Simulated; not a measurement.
**AlFH4O2Si: molecular dynamics**

Aim: follow the molecule's vibrations and see whether its bonds hold. The start is relaxed first. Runs: 250 steps of 0.5 fs under a Nosé-Hoover thermostat at 700 K; 250 steps of 0.5 fs at constant energy, with velocities drawn for 300 K.

Method: RKS B3LYP/def2-SVP.

## 1. The starting structure

Bond lengths: Al1–O2 1.780 Å, O2–Si3 1.680 Å, Si3–H4 1.460 Å, Si3–H5 1.460 Å, Si3–H6 1.460 Å, Al1–O7 1.780 Å, O7–H8 1.010 Å, Al1–F9 1.690 Å. Angles: Al1–O2–Si3 125.0°, O2–Al1–O7 120.0°, O2–Al1–F9 120.0°, O7–Al1–F9 120.0°, O2–Si3–H4 109.5°, O2–Si3–H5 109.5°, O2–Si3–H6 109.5°, H4–Si3–H5 109.4°, H4–Si3–H6 109.4°, H5–Si3–H6 109.4°, Al1–O7–H8 109.5°.

Coordinates:

```xyz
9

Al    0.0000    0.0000    0.0000
O     0.0000    0.0000    1.7800
Si   -1.3147   -0.4067    2.7436
H    -2.2390   -1.2403    1.9804
H    -0.8506   -1.1432    3.9157
H    -1.9987    0.8095    3.1733
O     1.5415    0.0000   -0.8900
H     1.8414   -0.9519   -1.0449
F    -1.4635    0.0000   -0.8450
```

## 2. Preparing the start

Input file input.yaml:

```yaml
crystal:
  periodic: [false, false, false]
  atoms:
    - { symbol: Al, position_ang: [0.0, 0.0, 0.0] }
    - { symbol: O, position_ang: [0.0, 0.0, 1.78] }
    - { symbol: Si, position_ang: [-1.3147, -0.4067, 2.7436] }
    - { symbol: H, position_ang: [-2.239, -1.2403, 1.9804] }
    - { symbol: H, position_ang: [-0.8506, -1.1432, 3.9157] }
    - { symbol: H, position_ang: [-1.9987, 0.8095, 3.1733] }
    - { symbol: O, position_ang: [1.5415, 0.0, -0.89] }
    - { symbol: H, position_ang: [1.8414, -0.9519, -1.0449] }
    - { symbol: F, position_ang: [-1.4635, 0.0, -0.845] }
basis:
  gaussian: { orbitals: def2-SVP }
hamiltonian:
  xc: b3lyp
relax:
  f_tol: 0.02
  max_steps: 40
output:
  orbitals: {}
```

The run is started by

```sh
dft run input.yaml --threads 2 --pin off --max-ram 3072MiB --backend cpu --events-out ev --progress --plain --runs-dir out
```

What it wrote (excerpt; [...] marks lines left out):

```text
Warning: RAYON_NUM_THREADS=2 ignored (pool sized by the plan → 2); use --threads N
[...]
Functional definition: B3LYP
[...]
964 factors; integrals over basis functions are off by at most 4.3e-4 eV
[...]
mean field -21347.18507441 eV, -784.4945818427 hartree, gradient 1.8e-5 eV, S^2 0.000000; 0 other end points of the search recorded, 0 dependent functions left out
[...]
reference -21347.18535361 eV, -784.4945921032 hartree; 28, 28 occupied and 70, 70 virtual orbitals, 964 factors
relax step   1: F+E_penalty+E_count = -21347.18507441 eV  Δ(F+E_penalty+E_count) = +0.000e0 eV  max|allowed force component| = 1.962e0 eV/Å  Δτ_max = 0.0000 Å  (25 SCF iters, accepted)
[...]
relax step   3: F+E_penalty+E_count = -21347.46088857 eV  Δ(F+E_penalty+E_count) = -5.961e-2 eV  max|allowed force component| = 8.305e-1 eV/Å  Δτ_max = 0.1402 Å  (29 SCF iters, accepted)
[...]
relax step   5: F+E_penalty+E_count = -21347.60818410 eV  Δ(F+E_penalty+E_count) = -4.861e-2 eV  max|allowed force component| = 2.416e-1 eV/Å  Δτ_max = 0.1400 Å  (27 SCF iters, accepted)
[...]
relax step   7: F+E_penalty+E_count = -21347.68908645 eV  Δ(F+E_penalty+E_count) = -5.069e-2 eV  max|allowed force component| = 2.621e-1 eV/Å  Δτ_max = 0.1999 Å  (27 SCF iters, accepted)
[...]
relax step   9: F+E_penalty+E_count = -21347.71465463 eV  Δ(F+E_penalty+E_count) = -2.557e-2 eV  max|allowed force component| = 2.307e-1 eV/Å  Δτ_max = 0.0978 Å  (29 SCF iters, accepted)
[...]
relax step  10: F+E_penalty+E_count = -21347.72867752 eV  Δ(F+E_penalty+E_count) = -1.402e-2 eV  max|allowed force component| = 2.937e-1 eV/Å  Δτ_max = 0.0999 Å  (28 SCF iters, accepted)
[...]
964 factors; integrals over basis functions are off by at most 4.9e-4 eV
mean field -21347.73505277 eV, -784.5147931746 hartree, gradient 1.5e-5 eV, S^2 0.000000; 0 other end points of the search recorded, 0 dependent functions left out
[...]
reference -21347.73533148 eV, -784.5148034172 hartree; 28, 28 occupied and 70, 70 virtual orbitals, 964 factors
```

## 3. The log goes on: start relaxed

Output, continued (excerpt; [...] marks lines left out):

```text
relax step  11: F+E_penalty+E_count = -21347.73505277 eV  Δ(F+E_penalty+E_count) = -6.375e-3 eV  max|allowed force component| = 6.352e-1 eV/Å  Δτ_max = 0.0825 Å  (28 SCF iters, accepted)
[...]
relax step  17: F+E_penalty+E_count = -21347.74657815 eV  Δ(F+E_penalty+E_count) = -5.434e-6 eV  max|allowed force component| = 2.665e-2 eV/Å  Δτ_max = 0.0174 Å  (29 SCF iters, accepted)
[...]
relax step  18: F+E_penalty+E_count = -21347.74674531 eV  Δ(F+E_penalty+E_count) = -1.672e-4 eV  max|allowed force component| = 3.757e-3 eV/Å  Δτ_max = 0.0093 Å  (29 SCF iters, accepted)
964 factors; integrals over basis functions are off by at most 4.6e-4 eV
mean field -21347.74674531 eV, -784.5152228678 hartree, gradient 5.3e-6 eV, S^2 0.000000; 1 other end points of the search recorded, 0 dependent functions left out
[...]
reference -21347.74702412 eV, -784.5152331138 hartree; 28, 28 occupied and 70, 70 virtual orbitals, 964 factors
Total energy: -21347.74702412 eV, -784.5152331138 hartree
Atom 0 at    -0.134368    -0.016560    -0.286961 Å, force    -0.003643     0.000215     0.002559 eV/Å
Atom 1 at    -0.595288    -0.322614     1.304872 Å, force    -0.001297     0.000002    -0.000261 eV/Å
Atom 2 at    -1.344333    -0.497061     2.767955 Å, force     0.000680    -0.000410    -0.002792 eV/Å
Atom 3 at    -2.439545    -1.505905     2.672579 Å, force    -0.000139     0.000103     0.000485 eV/Å
Atom 4 at    -0.355607    -0.958744     3.785511 Å, force     0.000499     0.000158    -0.000249 eV/Å
Atom 5 at    -1.921513     0.803342     3.217367 Å, force    -0.000212     0.000578     0.000577 eV/Å
Atom 6 at     1.402174    -0.349152    -0.900366 Å, force     0.001081    -0.000076    -0.003757 eV/Å
Atom 7 at     2.133526    -0.734313    -0.410966 Å, force     0.000445     0.000290     0.001662 eV/Å
Atom 8 at    -1.228646     0.648408    -1.336892 Å, force     0.002586    -0.000862     0.001775 eV/Å
Dipole moment:     0.292156    -0.200395     0.358568 e Å
```

Wall time 48 s (2 threads of Arm Neoverse V1, shared host); peak memory 0.2 GiB.

The steps of the relaxation:

```
step  energy from step 1 (eV)  largest force component (eV/Å)
   1                   0.0000                          1.9618
   2                  -0.2162                          1.0499
   3                  -0.2758                          0.8305
   4                  -0.3745                          0.4809
   5                  -0.4231                          0.2416
   6                  -0.4533                          0.3357
   7                  -0.5040                          0.2621
  8x                  -0.4592                          2.3465
   9                  -0.5296                          0.2307
  10                  -0.5436                          0.2937
  11                  -0.5500                          0.6352
  12                  -0.5607                          0.0211
  13                  -0.5612                          0.0320
  14                  -0.5613                          0.0413
  15                  -0.5615                          0.0334
 16x                  -0.5492                          0.2969
  17                  -0.5615                          0.0267
  18                  -0.5617                          0.0038
```

Step 1 is the start. 2 steps were tried and not accepted (marked x).

After: Bond lengths: Al1–O2 1.685 Å, O2–Si3 1.653 Å, Si3–H4 1.492 Å, Si3–H5 1.492 Å, Si3–H6 1.492 Å, Al1–O7 1.688 Å, O7–H8 0.961 Å, Al1–F9 1.656 Å. Angles: Al1–O2–Si3 168.3°, O2–Al1–O7 123.8°, O2–Al1–F9 119.4°, O7–Al1–F9 116.8°, O2–Si3–H4 110.3°, O2–Si3–H5 109.6°, O2–Si3–H6 110.5°, H4–Si3–H5 108.7°, H4–Si3–H6 108.9°, H5–Si3–H6 108.7°, Al1–O7–H8 125.9°.

## 4. Run 1

250 steps of 0.5 fs under a Nosé-Hoover thermostat at 700 K, from the relaxed start.

Input file input.yaml:

```yaml
crystal:
  periodic: [false, false, false]
  atoms:
    - { symbol: Al, position_ang: [-0.134368, -0.01656, -0.286961] }
    - { symbol: O, position_ang: [-0.595288, -0.322614, 1.304872] }
    - { symbol: Si, position_ang: [-1.344333, -0.497061, 2.767955] }
    - { symbol: H, position_ang: [-2.439545, -1.505905, 2.672579] }
    - { symbol: H, position_ang: [-0.355607, -0.958744, 3.785511] }
    - { symbol: H, position_ang: [-1.921513, 0.803342, 3.217367] }
    - { symbol: O, position_ang: [1.402174, -0.349152, -0.900366] }
    - { symbol: H, position_ang: [2.133526, -0.734313, -0.410966] }
    - { symbol: F, position_ang: [-1.228646, 0.648408, -1.336892] }
basis:
  gaussian: { orbitals: def2-SVP }
hamiltonian:
  xc: b3lyp
md:
  timestep: 0.5
  n_steps: 250
  ensemble: nvt_nose_hoover
  temperature: 700.0
  initial_velocities: maxwell_boltzmann
  seed: 368978
  nose_hoover: { tau: 100.0, chain_length: 1 }
```

The run is started by

```sh
dft run input.yaml --threads 2 --pin off --max-ram 3072MiB --backend cpu --events-out ev --progress --plain --runs-dir out
```

What it wrote (excerpt; [...] marks lines left out):

```text
Warning: RAYON_NUM_THREADS=2 ignored (pool sized by the plan → 2); use --threads N
[...]
Functional definition: B3LYP
[...]
970 factors; integrals over basis functions are off by at most 2.9e-4 eV
[...]
mean field -21347.74674687 eV, -784.5152229249 hartree, gradient 7.0e-6 eV, S^2 0.000000; 0 other end points of the search recorded, 0 dependent functions left out
[...]
reference -21347.74702929 eV, -784.5152333036 hartree; 28, 28 occupied and 70, 70 virtual orbitals, 970 factors
md step     0: t =     0.00 fs  T =   700.0 K  F+E_penalty+E_count = -21347.74674687 eV  E_kin = 0.633374 eV  conserved = -21347.11337287 eV  (25 SCF iters)
[...]
md step    18: t =     9.00 fs  T =   355.9 K  F+E_penalty+E_count = -21347.43293858 eV  E_kin = 0.321998 eV  conserved = -21347.11171768 eV  (29 SCF iters)
[...]
md step    36: t =    18.00 fs  T =   283.4 K  F+E_penalty+E_count = -21347.36204705 eV  E_kin = 0.256388 eV  conserved = -21347.10958784 eV  (29 SCF iters)
[...]
md step    54: t =    27.00 fs  T =   313.2 K  F+E_penalty+E_count = -21347.38469936 eV  E_kin = 0.283422 eV  conserved = -21347.11031122 eV  (29 SCF iters)
[...]
md step    72: t =    36.00 fs  T =   528.1 K  F+E_penalty+E_count = -21347.57197229 eV  E_kin = 0.477818 eV  conserved = -21347.11264283 eV  (30 SCF iters)
md step    73: t =    36.50 fs  T =   564.1 K  F+E_penalty+E_count = -21347.60432219 eV  E_kin = 0.510424 eV  conserved = -21347.11314515 eV  (29 SCF iters)
md step    74: t =    37.00 fs  T =   570.6 K  F+E_penalty+E_count = -21347.60912546 eV  E_kin = 0.516260 eV  conserved = -21347.11290564 eV  (29 SCF iters)
```

## 5. The log goes on: dynamics from the start

Output, continued (excerpt; [...] marks lines left out):

```text
md step    75: t =    37.50 fs  T =   550.4 K  F+E_penalty+E_count = -21347.58939970 eV  E_kin = 0.497987 eV  conserved = -21347.11224109 eV  (29 SCF iters)
[...]
md step    99: t =    49.50 fs  T =   269.2 K  F+E_penalty+E_count = -21347.31896249 eV  E_kin = 0.243563 eV  conserved = -21347.11101929 eV  (29 SCF iters)
[...]
md step   123: t =    61.50 fs  T =   588.0 K  F+E_penalty+E_count = -21347.58487626 eV  E_kin = 0.532019 eV  conserved = -21347.11157143 eV  (27 SCF iters)
[...]
md step   147: t =    73.50 fs  T =   409.7 K  F+E_penalty+E_count = -21347.39187947 eV  E_kin = 0.370689 eV  conserved = -21347.10999944 eV  (30 SCF iters)
[...]
md step   171: t =    85.50 fs  T =   314.8 K  F+E_penalty+E_count = -21347.27939544 eV  E_kin = 0.284797 eV  conserved = -21347.10927381 eV  (30 SCF iters)
md step   172: t =    86.00 fs  T =   299.1 K  F+E_penalty+E_count = -21347.26426482 eV  E_kin = 0.270593 eV  conserved = -21347.10929115 eV  (30 SCF iters)
```

## 6. More of the same log: dynamics from the start

The log, continued (excerpt; [...] marks lines left out):

```text
md step   173: t =    86.50 fs  T =   313.2 K  F+E_penalty+E_count = -21347.27720082 eV  E_kin = 0.283408 eV  conserved = -21347.11036273 eV  (30 SCF iters)
[...]
md step   192: t =    96.00 fs  T =   416.7 K  F+E_penalty+E_count = -21347.34905406 eV  E_kin = 0.377080 eV  conserved = -21347.11218195 eV  (30 SCF iters)
[...]
md step   211: t =   105.50 fs  T =   498.4 K  F+E_penalty+E_count = -21347.39193343 eV  E_kin = 0.450964 eV  conserved = -21347.11109542 eV  (28 SCF iters)
[...]
md step   230: t =   115.00 fs  T =   455.7 K  F+E_penalty+E_count = -21347.31544704 eV  E_kin = 0.412370 eV  conserved = -21347.10960508 eV  (29 SCF iters)
[...]
md step   249: t =   124.50 fs  T =   389.5 K  F+E_penalty+E_count = -21347.21318483 eV  E_kin = 0.352464 eV  conserved = -21347.10860968 eV  (30 SCF iters)
[...]
Total energy: -21347.24105443 eV, -784.4966390707 hartree
Atom 0 at    -0.253165     0.020855    -0.332988 Å, force    -0.943761    -0.468520     2.320629 eV/Å
Atom 1 at    -1.063778    -0.296410     1.193405 Å, force     0.842101     0.096010    -1.799590 eV/Å
Atom 2 at    -1.090272    -0.550456     2.821880 Å, force     1.986557    -0.707802    -0.969579 eV/Å
Atom 3 at    -2.389890    -0.594458     3.280122 Å, force    -2.434678    -0.319041     0.814553 eV/Å
Atom 4 at    -0.365812    -1.860801     3.195290 Å, force    -0.257585     0.720216    -0.126784 eV/Å
Atom 5 at    -0.510206     0.633076     3.422629 Å, force     0.653672     0.515021     0.627140 eV/Å
Atom 6 at     1.390474    -0.234085    -0.548565 Å, force     1.077707    -1.427920     1.864113 eV/Å
Atom 7 at     1.679620    -0.780692     0.252042 Å, force    -0.004712     1.047668    -1.622233 eV/Å
Atom 8 at    -1.084015     0.566232    -1.600619 Å, force    -0.919302     0.544367    -1.108248 eV/Å
Dipole moment:     0.146339    -0.215607     0.404876 e Å
```

Run time: 9.6 min. Hardware: 2 threads of Arm Neoverse V1, shared host; peak memory 0.19 GiB.

## 7. What the atoms did

One step in 10; energies are changes from step 0:

```csv
time (fs),T (K),potential energy change (meV/atom),conserved energy change (meV/atom)
0.0,700,0.0,0.00
5.0,425,27.9,0.25
10.0,271,43.6,0.42
15.0,451,25.5,0.19
20.0,349,35.9,0.11
25.0,335,37.8,0.16
30.0,453,26.3,0.24
35.0,415,30.9,0.36
40.0,410,32.2,0.28
45.0,461,27.5,0.07
50.0,307,43.7,0.18
55.0,411,34.3,0.25
60.0,599,16.4,0.19
65.0,435,34.5,0.41
70.0,511,28.3,0.31
75.0,503,30.2,0.12
80.0,280,53.9,0.27
85.0,360,47.1,0.32
90.0,415,42.9,0.32
95.0,320,53.8,0.28
100.0,447,42.6,0.17
105.0,504,38.6,0.21
110.0,363,54.9,0.46
115.0,456,47.9,0.42
120.0,572,38.4,0.34
125.0,421,56.2,0.46
```

time (fs), T (K) and a bar:
```
      0.0        700 ##############################
      5.5        416 ############
     11.0        285 ###
     16.5        451 ##############
     21.5        371 #########
     27.0        313 #####
     32.5        439 #############
     38.0        514 ##################
     43.5        384 #########
     49.0        237 
     54.5        443 #############
     60.0        599 #######################
     65.0        435 #############
     70.5        505 #################
     76.0        497 #################
     81.5        346 #######
     87.0        341 #######
     92.5        417 ############
     98.0        453 ##############
    103.5        429 ############
    108.5        422 ############
    114.0        541 ####################
    119.5        527 ###################
    125.0        421 ############
```

## 8. Snapshots as a file

Positions (Å) and forces (eV/Å):

```xyz
9
time_fs=15.5 T=471 dE=0.2105
Al   -0.162   -0.012   -0.289    0.402    0.057   -0.819
O    -0.637   -0.339    1.238   -0.636   -0.031    1.281
Si   -1.291   -0.486    2.729    0.352   -0.422    0.522
H    -2.418   -1.444    2.665   -0.270   -0.036    0.070
H    -0.252   -1.050    3.647   -0.077    0.000    0.016
H    -1.709    0.810    3.311   -0.167    0.203   -0.063
O     1.374   -0.352   -0.728    2.192   -0.727   -0.716
H     2.257   -0.766   -0.815   -1.432    0.672    0.175
F    -1.234    0.645   -1.340   -0.364    0.283   -0.465
9
time_fs=31.0 T=450 dE=0.2411
Al   -0.161   -0.008   -0.333   -0.558   -0.092    0.595
O    -0.723   -0.351    1.243    0.730    0.184   -2.111
Si   -1.251   -0.498    2.752   -0.339   -0.050    1.131
H    -2.508   -1.256    2.807   -0.334   -0.427    0.008
H    -0.241   -1.184    3.628   -0.098    0.191   -0.046
H    -1.617    0.853    3.219    0.125    0.321    0.430
O     1.436   -0.366   -0.620    1.842   -0.738   -1.398
H     2.192   -0.679   -1.197   -1.880    0.834    1.194
F    -1.271    0.668   -1.388    0.511   -0.223    0.197
9
time_fs=47.0 T=312 dE=0.3866
Al   -0.175   -0.007   -0.366    0.354   -0.269    0.934
O    -0.789   -0.359    1.159   -0.709   -0.072    2.102
Si   -1.250   -0.499    2.820    2.346   -0.173   -1.834
H    -2.461   -1.248    2.917   -1.160   -0.487    0.047
H    -0.187   -1.231    3.621   -0.249    0.036   -0.383
H    -1.292    0.797    3.481   -0.324    0.716    0.076
O     1.509   -0.383   -0.554   -0.635    0.648   -2.817
H     1.733   -0.262   -1.541   -0.020   -0.326    2.122
F    -1.257    0.673   -1.429    0.397   -0.074   -0.248
9
time_fs=62.5 T=559 dE=0.1904
Al   -0.184   -0.028   -0.310   -0.901    0.188    0.380
O    -0.898   -0.360    1.218    0.830    0.447   -2.273
Si   -1.201   -0.499    2.800    0.902   -0.703    0.476
H    -2.501   -1.043    2.982   -1.328   -0.837    0.232
H    -0.161   -1.443    3.377   -0.296    0.474    0.141
H    -1.321    0.803    3.428    0.405    0.773    0.492
O     1.452   -0.346   -0.605   -0.322   -0.015    0.296
H     1.961   -0.014   -1.342    0.139    0.042   -0.277
F    -1.186    0.660   -1.482    0.572   -0.369    0.533
9
time_fs=78.0 T=276 dE=0.4867
Al   -0.226   -0.033   -0.252    1.530    0.340   -1.811
O    -0.965   -0.333    1.157   -0.913   -0.691    2.434
Si   -1.180   -0.512    2.806    2.414   -0.273   -0.685
H    -2.444   -1.047    3.073   -1.833   -0.535    0.361
H    -0.150   -1.415    3.482   -0.339    0.044   -0.513
H    -0.862    0.753    3.423   -0.240    0.969    0.431
O     1.357   -0.284   -0.675   -2.197   -0.997    1.362
H     2.183   -0.036   -0.964    2.519    0.733   -0.943
F    -1.060    0.614   -1.495   -0.941    0.410   -0.636
9
time_fs=94.0 T=257 dE=0.5418
Al   -0.220   -0.016   -0.266   -0.865   -0.125    0.733
O    -1.080   -0.354    1.212    1.014    0.543   -1.997
Si   -1.142   -0.520    2.840    1.714   -0.889   -0.555
H    -2.442   -0.818    3.213   -2.234   -0.828    0.645
H    -0.198   -1.672    3.209   -0.308    0.661    0.157
H    -0.921    0.740    3.510    0.681    0.812    0.502
O     1.357   -0.259   -0.695   -2.552   -0.547    0.078
H     2.251   -0.129   -0.629    3.079    0.329    0.307
F    -1.028    0.604   -1.570   -0.531    0.043    0.128
9
time_fs=109.5 T=373 dE=0.4833
Al   -0.251    0.001   -0.266    0.795    0.099   -1.496
O    -1.105   -0.334    1.162    0.215    0.008    1.432
Si   -1.131   -0.533    2.873    3.047   -0.820   -2.425
H    -2.392   -0.839    3.315   -2.526   -0.362    0.760
H    -0.199   -1.685    3.295   -0.495    0.353   -0.363
H    -0.499    0.586    3.535    0.051    0.959    0.320
O     1.432   -0.254   -0.673   -2.413    0.492   -0.257
H     2.153   -0.417   -0.095    0.958   -0.301    0.871
F    -1.063    0.603   -1.634    0.366   -0.428    1.159
9
time_fs=125.0 T=421 dE=0.5060
Al   -0.253    0.021   -0.333   -0.944   -0.469    2.321
O    -1.064   -0.296    1.193    0.842    0.096   -1.800
Si   -1.090   -0.550    2.822    1.987   -0.708   -0.970
H    -2.390   -0.595    3.280   -2.435   -0.319    0.815
H    -0.366   -1.861    3.195   -0.258    0.720   -0.127
H    -0.510    0.633    3.423    0.654    0.515    0.627
O     1.391   -0.234   -0.549    1.078   -1.428    1.864
H     1.680   -0.781    0.252   -0.005    1.048   -1.622
F    -1.084    0.566   -1.601   -0.919    0.544   -1.108
```

Reading of run 1. Against a set 700 K the second half averages 445 K with a spread of 94 K; 42 meV/atom has gone into potential energy, and a thermostat that acts over some 100 fs has not made it up in 125 fs. The conserved energy strays from its start by at most 0.54 meV/atom, 1.3 % of the mean kinetic energy, which is good for a step of 0.5 fs. No bond forms or breaks.

## 9. Run 2

250 steps of 0.5 fs at constant energy, with velocities drawn for 300 K, from the relaxed start.

Edit input.yaml of step 4 so:

```diff
@@ -19,6 +19,5 @@
   n_steps: 250
-  ensemble: nvt_nose_hoover
-  temperature: 700.0
+  ensemble: nve
+  temperature: 300.0
   initial_velocities: maxwell_boltzmann
-  seed: 368978
-  nose_hoover: { tau: 100.0, chain_length: 1 }
+  seed: 714503
```

The run is started by

```sh
dft run input.yaml --threads 2 --pin off --max-ram 3072MiB --backend cpu --events-out ev --progress --plain --runs-dir out
```

What it wrote (excerpt; [...] marks lines left out):

```text
Warning: RAYON_NUM_THREADS=2 ignored (pool sized by the plan → 2); use --threads N
[...]
Functional definition: B3LYP
[...]
970 factors; integrals over basis functions are off by at most 2.9e-4 eV
[...]
mean field -21347.74674687 eV, -784.5152229249 hartree, gradient 7.0e-6 eV, S^2 0.000000; 0 other end points of the search recorded, 0 dependent functions left out
[...]
reference -21347.74702929 eV, -784.5152333036 hartree; 28, 28 occupied and 70, 70 virtual orbitals, 970 factors
md step     0: t =     0.00 fs  T =   300.0 K  F+E_penalty+E_count = -21347.74674687 eV  E_kin = 0.271446 eV  conserved = -21347.47530087 eV  (25 SCF iters)
[...]
md step    18: t =     9.00 fs  T =   128.7 K  F+E_penalty+E_count = -21347.59129493 eV  E_kin = 0.116410 eV  conserved = -21347.47488474 eV  (30 SCF iters)
[...]
md step    36: t =    18.00 fs  T =   168.6 K  F+E_penalty+E_count = -21347.62736574 eV  E_kin = 0.152551 eV  conserved = -21347.47481501 eV  (29 SCF iters)
[...]
md step    54: t =    27.00 fs  T =   153.4 K  F+E_penalty+E_count = -21347.61361257 eV  E_kin = 0.138808 eV  conserved = -21347.47480484 eV  (30 SCF iters)
[...]
md step    72: t =    36.00 fs  T =   117.0 K  F+E_penalty+E_count = -21347.58074205 eV  E_kin = 0.105898 eV  conserved = -21347.47484357 eV  (30 SCF iters)
md step    73: t =    36.50 fs  T =   127.1 K  F+E_penalty+E_count = -21347.58996173 eV  E_kin = 0.114992 eV  conserved = -21347.47496994 eV  (30 SCF iters)
md step    74: t =    37.00 fs  T =   136.6 K  F+E_penalty+E_count = -21347.59861510 eV  E_kin = 0.123560 eV  conserved = -21347.47505537 eV  (30 SCF iters)
```

[end of part 1 of 2]
